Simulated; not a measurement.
# CdTe: gaps at several levels of theory, part 2 of 2

Aim: the band edges of CdTe at several levels of theory, all at one geometry, and what each level costs.

DFT PBEsol, scalar-relativistic, plane waves, PAW. The steps go on from the part before. Steps at another level of theory say so in their titles or inputs.

## (5) The run at PBEsol, spin-orbit coupling

Input file input.yaml:

```yaml
crystal:
  lattice:
    - [4.5826748352, 2.9e-09, 0.0]
    - [-2.2913374201, 3.9687128231, 0.0]
    - [0.0, 0.0, 7.5163732315]
  atoms:
    - { symbol: Cd, position: [0.3333333333, 0.6666666667, 0.0052996898] }
    - { symbol: Cd, position: [0.6666666667, 0.3333333333, 0.5052996898] }
    - { symbol: Te, position: [0.3333333333, 0.6666666667, 0.3797003102] }
    - { symbol: Te, position: [0.6666666667, 0.3333333333, 0.8797003102] }
basis:
  ecutwfc: 420
kpoints:
  mp_grid: { grid: [9, 9, 4] }
  band_path:
    path:
      - [0.0, 0.0, 0.0]
      - [0.5, 0.0, 0.0]
      - [0.3333333333, 0.3333333333, 0.0]
      - [0.0, 0.0, 0.5]
      - [0.5, 0.0, 0.5]
      - [0.3333333333, 0.3333333333, 0.5]
    npoints: 1
hamiltonian:
  xc: pbesol
scf:
  occupations: { method: gaussian, width: 0.02 }
  n_extra_bands: 10
output:
  eigenvalues: true
magnetization:
  noncollinear: true
  spin_orbit: true
```

Launch:

```console
$ dft run input.yaml --threads 2 --pin off --max-ram 5120MiB --backend cpu --events-out ev --progress --plain --runs-dir out
```

What it wrote:

```text
Warning: RAYON_NUM_THREADS=2 ignored (pool sized by the plan → 2); use --threads N
scf.n_extra_bands = 10 over 72 filled bands (N_el = 72.0): the run solves 82 bands
Engine: dft, aarch64-unknown-linux-gnu
Pseudopotentials: kind: paw_fr
Pseudopotential: Cd, paw_fr, valence charge 20, recommended cutoff 420 eV (normal), Cd.paw#standard-fr
Pseudopotential: Te, paw_fr, valence charge 16, recommended cutoff 420 eV (normal), Te.paw#standard-fr
Functional definition: PBEsol
  exchange = pbesol_x
  correlation = pbesol_c
non-collinear run that drives no moment, with spin-orbit: no starting moment large enough to seed its density (crystal.atoms[].spin), no starting occupations that ask for one, no magnetisation constraint and no magnetic field, so the semilocal B_xc is pinned to zero
Crystal: 4 atoms, lattice volume = 136.703 Å³
Basis set: ecut = 420 eV, 2707 PW (Γ)
Bands: 82, of which v1, the nominal top of the filled ones, is band 72 counted from 1 (71 counted from 0)
Symmetry: 12 space group operations + 12 with time reversal
Magnetic group: BNS 186.204 (UNI 1434), of the structure as read, at distance tolerance 5.2e-5 Å
k-points: 36 of 324 (time reversal used)
Projection manifold: j_resolved (fully-relativistic pseudo-atomic orbitals)
Non-local potential: Cd, projectors of the file, l = 0: 3, l = 1: 4, l = 2: 4, l = 3: 2
Non-local potential: Te, projectors of the file, l = 0: 2, l = 1: 4, l = 2: 4, l = 3: 4
PAW form: soft (Blöchl's): semilocal exchange-correlation on the pseudo side does not see the compensation charge
PAW frozen core: Cd, regenerated for the run's functional, and the local potential with it (the file was generated under x = pbe(κ = 0.804, μ = 0.2195149727645171), c = pbe(β = 0.06672455060314922))
PAW frozen core: Te, regenerated for the run's functional, and the local potential with it (the file was generated under x = pbe(κ = 0.804, μ = 0.2195149727645171), c = pbe(β = 0.06672455060314922))
PAW one-centre angular grid: Cd, 590 points (default); XC on 64 Gauss nodes
PAW one-centre angular grid: Te, 590 points (default); XC on 64 Gauss nodes
Initial density: superposition of atomic densities (chi_scale 0.1, normalization cell, long waves kept (reshape's long-wave potential 0.00 eV rms))
Initial wavefunctions: pseudopotential atomic-orbital guess
Functional: x = pbesol(κ = 0.804, μ = 0.12345679012345678), c = pbesol(β = 0.046)
SCF iter   1: F=—  HF=-30183.388066 eV  |F-HF|=—  |Δ(HF+E_count)|=         —  Δρ=2.14e-2  dr2=4.42e-1  dr2_m=0.00e0 (ungated)  ethr=3.10e-3  |M|=0.00e0 ∫|m|=0.00e0 μB  |m|>n=0.0e0 m-floor=0.0e0 τ_xc=0.0e0  β_m=0.30  ⟨swp⟩=9.3  Hψ=15280  notcnv=0
preconditioner: auto → Resta (q_TF=auto, 2.452 Å⁻¹)  ε∞=4.3  [insulator: Δε(μ)=0.394 eV  Ē_g=10.469 eV  σ=0.020 eV  W_gap=1.00  n_scr=34 (ndim 8)  ℏωp=19.1 eV  f_vac=0.153  D(μ)=0.00/eV (n_scr^D=0)  ε∞_Penn≈4.3]
spin=Noncollinear: Resta preconditioning applied to the charge; magnetization (m_x, m_y, m_z) channels mix plain (no charge-response kernel on spin).
SCF iter   2: F=—  HF=-30183.306085 eV  |F-HF|=—  |Δ(HF+E_count)|=   8.20e-2  Δρ=1.44e-2  dr2=2.09e-1  dr2_m=0.00e0 (ungated)  ethr=6.14e-4  |M|=0.00e0 ∫|m|=0.00e0 μB  |m|>n=0.0e0 m-floor=0.0e0 τ_xc=0.0e0  β_m=0.58  ⟨swp⟩=2.0  Hψ=3644  notcnv=0  defer=172
SCF iter   3: F=—  HF=-30183.259066 eV  |F-HF|=—  |Δ(HF+E_count)|=   4.70e-2  Δρ=3.14e-3  dr2=1.45e-2  dr2_m=0.00e0 (ungated)  ethr=2.90e-4  |M|=0.00e0 ∫|m|=0.00e0 μB  |m|>n=0.0e0 m-floor=0.0e0 τ_xc=0.0e0  β_m=0.72  ⟨swp⟩=2.1  Hψ=4991  notcnv=0  defer=172
SCF iter   4: F=—  HF=-30183.257532 eV  |F-HF|=—  |Δ(HF+E_count)|=   1.53e-3  Δρ=6.44e-4  dr2=8.36e-4  dr2_m=0.00e0 (ungated)  ethr=2.01e-5  |M|=0.00e0 ∫|m|=0.00e0 μB  |m|>n=0.0e0 m-floor=0.0e0 τ_xc=0.0e0  β_m=0.74  ⟨swp⟩=2.0  Hψ=4324  notcnv=0  defer=172
SCF iter   5: F=—  HF=-30183.257964 eV  |F-HF|=—  |Δ(HF+E_count)|=   4.32e-4  Δρ=2.92e-4  dr2=2.15e-4  dr2_m=0.00e0 (ungated)  ethr=1.16e-6  |M|=0.00e0 ∫|m|=0.00e0 μB  |m|>n=0.0e0 m-floor=0.0e0 τ_xc=0.0e0  β_m=0.87  ⟨swp⟩=2.0  Hψ=4796  notcnv=0  defer=172
SCF iter   6: F=—  HF=-30183.258257 eV  |F-HF|=—  |Δ(HF+E_count)|=   2.93e-4  Δρ=1.08e-4  dr2=1.42e-5  dr2_m=0.00e0 (ungated)  ethr=2.99e-7  |M|=0.00e0 ∫|m|=0.00e0 μB  |m|>n=0.0e0 m-floor=0.0e0 τ_xc=0.0e0  β_m=0.94  ⟨swp⟩=2.0  Hψ=4121  notcnv=0  defer=172
SCF iter   7: F=—  HF=-30183.258390 eV  |F-HF|=—  |Δ(HF+E_count)|=   1.32e-4  Δρ=2.25e-5  dr2=1.08e-6  dr2_m=0.00e0 (ungated)  ethr=1.97e-8  |M|=0.00e0 ∫|m|=0.00e0 μB  |m|>n=0.0e0 m-floor=0.0e0 τ_xc=0.0e0  β_m=0.97  ⟨swp⟩=2.1  Hψ=5212  notcnv=0  defer=172
SCF iter   8: F=-30183.258393 eV  HF=-30183.258393 eV  |F-HF|=1.61e-7  |Δ(HF+E_count)|=   3.58e-6  Δρ=5.67e-6  dr2=7.14e-8  dr2_m=0.00e0 (ungated)  ethr=1.39e-10  |M|=0.00e0 ∫|m|=0.00e0 μB  |m|>n=0.0e0 m-floor=0.0e0 τ_xc=0.0e0  ⟨swp⟩=7.7  Hψ=10536  notcnv=0
SCF 1 converged in 8 iterations: F = -30183.258393 eV  dr2 = 7.14e-8
NSCF: frozen V_eff on 6 k-points
SCF converged after 8 iterations
Magnetization: |M| = 0.0000 μB,  M = (+0.0000, +0.0000, +0.0000) μB
Absolute magnetization: 0.0000 μB (∫|m|)
  site 0: m = (+0.0000, +0.0000, +0.0000) μB, |m| = 0.0000 μB  (R = 1.16 Å)
  site 1: m = (+0.0000, +0.0000, +0.0000) μB, |m| = 0.0000 μB  (R = 1.16 Å)
  site 2: m = (+0.0000, +0.0000, +0.0000) μB, |m| = 0.0000 μB  (R = 1.16 Å)
  site 3: m = (+0.0000, +0.0000, +0.0000) μB, |m| = 0.0000 μB  (R = 1.16 Å)
Free energy (F): -30183.258393 eV
Harris-Foulkes:  -30183.258393 eV  (|F-HF|=1.61e-7)
Internal energy: -30183.258393 eV  (E = F + TS)
E sigma→0 (E₀):  -30183.258393 eV
Fermi energy:    7.766210 eV
--- Per-component energies (eV) ---
  E_band       = -1591.435767
  E_kinetic    = 1372.262944
  E_local      = -10884.702862  (includes V_loc(G=0)·N_el)
  E_nonlocal   = -545.145833
  E_hartree    = 5478.001237
  E_xc         = -597.624617
  E_vxc        = -650.285333  (∫ρ·V_xc dr)
  E_paw        = -17206.741808  (= ΣΔE_a)
  E_vpaw       = -1839.563563  (= ΣTr[D̂ρ^β])
  E_aug_tail   = -0.000304  (compensation charges beyond the density's cutoff)
  E_ewald      = -7800.752737
  E_core_change = 1.445586  (= ΣΔE_core)
  E_smearing   = -0.000000  (= −TS)
  E_closure    = 0.000000  (closes the sum)
  Σ components = -30183.258393   (vs F -30183.258393, Δ=0.00e0)
--- Band table (eV; the first three rows and the last of 36) ---
  k-point 0: bands = ["-94.6879", "-94.6879", "-94.6879", "-94.6879", "-59.8513", "-59.8513", "-59.8512", "-59.8512", "-54.0027", "-54.0027", "-54.0027", "-54.0027", "-54.0024", "-54.0024", "-54.0023", "-54.0023", "-29.5399", "-29.5399", "-29.5398", "-29.5398", "-29.5383", "-29.5383", "-29.5382", "-29.5382", "-28.0755", "-28.0755", "-28.0754", "-28.0754", "-28.0703", "-28.0703", "-28.0700", "-28.0700", "-28.0696", "-28.0696", "-28.0695", "-28.0695", "-3.9177", "-3.9177", "-3.5169", "-3.5169", "-1.2891", "-1.2891", "-1.2798", "-1.2798", "-1.2587", "-1.2587", "-1.0258", "-1.0258", "-0.7286", "-0.7286", "-0.6298", "-0.6298", "-0.5367", "-0.5367", "-0.5312", "-0.5312", "-0.4609", "-0.4609", "-0.1996", "-0.1996", "2.7958", "2.7958", "6.2025", "6.2025", "6.6615", "6.6615", "6.7311", "6.7311", "7.5079", "7.5079", "7.5578", "7.5578", "7.9746", "7.9746", "8.8412", "8.8412", "11.5893", "11.5893", "11.8798", "11.8798", "12.0562", "12.0562"]
  k-point 1: bands = ["-94.6879", "-94.6879", "-94.6879", "-94.6879", "-59.8513", "-59.8513", "-59.8512", "-59.8512", "-54.0027", "-54.0027", "-54.0027", "-54.0027", "-54.0024", "-54.0024", "-54.0024", "-54.0024", "-29.5399", "-29.5399", "-29.5398", "-29.5398", "-29.5383", "-29.5383", "-29.5382", "-29.5382", "-28.0755", "-28.0755", "-28.0754", "-28.0754", "-28.0703", "-28.0703", "-28.0700", "-28.0700", "-28.0696", "-28.0696", "-28.0696", "-28.0696", "-3.8575", "-3.8575", "-3.5727", "-3.5727", "-1.2851", "-1.2851", "-1.2636", "-1.2636", "-1.2535", "-1.2535", "-1.0712", "-1.0712", "-0.7120", "-0.7120", "-0.6347", "-0.6347", "-0.5276", "-0.5276", "-0.5207", "-0.5207", "-0.4711", "-0.4711", "-0.3292", "-0.3292", "3.2939", "3.2939", "5.8756", "5.8756", "6.3047", "6.3047", "6.8384", "6.8384", "6.9089", "6.9089", "7.4201", "7.4201", "8.9658", "8.9658", "8.9785", "8.9785", "11.6601", "11.6601", "11.8801", "11.8801", "11.9903", "11.9903"]
  k-point 2: bands = ["-94.6879", "-94.6879", "-94.6879", "-94.6879", "-59.8513", "-59.8513", "-59.8513", "-59.8513", "-54.0027", "-54.0027", "-54.0027", "-54.0027", "-54.0024", "-54.0024", "-54.0024", "-54.0024", "-29.5399", "-29.5399", "-29.5399", "-29.5399", "-29.5382", "-29.5382", "-29.5382", "-29.5382", "-28.0754", "-28.0754", "-28.0754", "-28.0754", "-28.0701", "-28.0701", "-28.0701", "-28.0701", "-28.0696", "-28.0696", "-28.0696", "-28.0696", "-3.7129", "-3.7129", "-3.7129", "-3.7129", "-1.2748", "-1.2748", "-1.2748", "-1.2748", "-1.1730", "-1.1730", "-1.1730", "-1.1730", "-0.6666", "-0.6666", "-0.6666", "-0.6666", "-0.4957", "-0.4957", "-0.4957", "-0.4957", "-0.4804", "-0.4804", "-0.4804", "-0.4804", "4.4671", "4.4671", "4.4671", "4.4671", "6.5712", "6.5712", "6.5712", "6.5712", "7.1144", "7.1144", "7.1144", "7.1144", "9.2369", "9.2369", "9.2369", "9.2369", "12.1247", "12.1247", "12.1247", "12.1247", "12.3242", "12.3242"]
  k-point 35: bands = ["-94.6879", "-94.6879", "-94.6879", "-94.6879", "-59.8513", "-59.8513", "-59.8513", "-59.8513", "-54.0027", "-54.0027", "-54.0027", "-54.0027", "-54.0024", "-54.0024", "-54.0024", "-54.0024", "-29.5399", "-29.5399", "-29.5398", "-29.5398", "-29.5382", "-29.5382", "-29.5380", "-29.5380", "-28.0753", "-28.0753", "-28.0752", "-28.0752", "-28.0703", "-28.0703", "-28.0701", "-28.0701", "-28.0693", "-28.0693", "-28.0692", "-28.0692", "-3.4287", "-3.4287", "-3.4111", "-3.4111", "-1.2442", "-1.2442", "-1.1861", "-1.1861", "-1.1114", "-1.1114", "-0.9483", "-0.9483", "-0.5832", "-0.5832", "-0.5431", "-0.5431", "-0.5172", "-0.5172", "-0.4637", "-0.4637", "-0.1569", "-0.1569", "-0.0288", "-0.0288", "2.8619", "2.8619", "3.0559", "3.0559", "4.5935", "4.5935", "4.9047", "4.9047", "6.0338", "6.0338", "6.1791", "6.1791", "10.0568", "10.0568", "10.1625", "10.1625", "12.1366", "12.1366", "12.2981", "12.2981", "12.7033", "12.7033"]
```

Wall time 60 s (2 threads of Arm Neoverse V2, shared host); peak memory 1.1 GiB.

Levels at named points, in eV from the top of the last band filled by count:

| point | band 70 | band 71 | band 72 | band 73 | band 74 | band 75 |
| --- | --- | --- | --- | --- | --- | --- |
| Γ | -0.05 | 0.00 | 0.00 | 0.42 | 0.42 | 1.28 |
| M | -1.79 | -1.01 | -1.01 | 2.08 | 2.08 | 2.35 |
| K | -2.16 | -1.94 | -1.94 | 2.97 | 2.97 | 3.45 |
| A | -0.44 | -0.44 | -0.44 | 1.68 | 1.68 | 1.68 |
| L | -1.50 | -1.50 | -1.50 | 1.91 | 1.91 | 1.91 |
| H | -1.52 | -1.38 | -1.38 | 2.50 | 2.50 | 2.60 |

## (6) The ladder

| level | k mesh | gap (eV) | least direct gap (eV) | top at | bottom at | CPU time (s) |
| --- | --- | --- | --- | --- | --- | --- |
| PBEsol | 9×9×4 | 0.69 | 0.69 | Γ | Γ | 23 |
| r2SCAN | 9×9×4 | 1.32 | 1.32 | Γ | Γ | 40 |
| PBEsol, spin-orbit coupling | 9×9×4 | 0.42 | 0.42 | Γ | Γ | 120 |

Gaps are by band count over the mesh and the named points; a gap of 0 means that the bands overlap or touch.

## (7) Summary of results

This closing draws on all 2 parts.

| quantity | value |
| --- | --- |
| gap, PBEsol | 0.69 eV, direct |
| gap, r2SCAN | 1.32 eV, direct |
| gap, PBEsol, spin-orbit coupling | 0.42 eV, direct |

In words: The gap runs from 0.42 eV (PBEsol, spin-orbit coupling) to 1.32 eV (r2SCAN). PBEsol, spin-orbit coupling took about 5.2 times the CPU time of PBEsol, on unlike meshes where the table says so. Only the runs so marked include spin-orbit coupling; the others lack it, which matters for elements this heavy.

These are semilocal Kohn-Sham gaps, which aren't the measured quantity. 
